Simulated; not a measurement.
## CH4Si, SMILES C[SiH]: the interaction energy of a dimer with the counterpoise correction, step by step

With the program, Python API.

Run as a notebook:

```python
import dft as az
```

```python
FIRST = [
    ("C", (-0.1429, -0.3847, -0.4389)),
    ("Si", (0.7686, 0.3435, 1.0629)),
    ("H", (-1.1999, -0.5169, -0.2179)),
    ("H", (0.2675, -1.3506, -0.7158)),
    ("H", (-0.0578, 0.2776, -1.298)),
    ("H", (0.3644, 1.6311, 1.6077)),
]
SECOND = [
    ("C", (-2.2933, 0.1125, 3.3894)),
    ("Si", (-1.8424, -1.7187, 3.6342)),
    ("H", (-1.5508, 0.7554, 3.8576)),
    ("H", (-3.2603, 0.3398, 3.8266)),
    ("H", (-2.3344, 0.3597, 2.3306)),
    ("H", (-0.5753, -2.2311, 3.1344)),
]
```

```python
def energy(atoms, ghosts=()):
    molecule = az.Crystal.molecule()
    for symbol, xyz in atoms:
        molecule = molecule.atom(symbol, xyz)
    calc = (
        molecule.calculation()
        .basis(gaussian="cc-pVDZ")
        .correlation("mp2")
    )
    deck = calc.input()
    if ghosts:
        deck = deck.set(az.key.basis.gaussian.ghost_atoms, [{"symbol": s, "position_ang": list(xyz)} for s, xyz in ghosts])
    return az.Session.from_dict(deck).plan().execute().report["free_energy_ev"]
```

```python
# ghost atoms carry the functions of the partner
both = energy(FIRST + SECOND)
alone = energy(FIRST) + energy(SECOND)
ghosted = energy(FIRST, SECOND) + energy(SECOND, FIRST)
print(f"dimer {both:.6f} eV")
print(f"interaction, uncorrected   {(both - alone):8.3f} eV")
print(f"interaction, counterpoise  {(both - ghosted):8.3f} eV")
print(f"basis-set superposition    {(alone - ghosted):8.3f} eV")
```

    dimer -17920.314769 eV
    interaction, uncorrected     -0.038 eV
    interaction, counterpoise    -0.006 eV
    basis-set superposition       0.032 eV

Uncorrected it is -0.038 eV, with the counterpoise correction -0.006 eV; the difference, 0.03 eV, is the superposition error.

Caveats:
- The settings weren't tested for convergence.
- The dimer is a generated trial pose of unrelaxed monomers, not a minimum, so the figure is no binding energy, and the basis set is small.
- The whole script took 6.7 s on 1 thread of Arm Neoverse V1, on a shared host, peak memory 0.28 GiB.
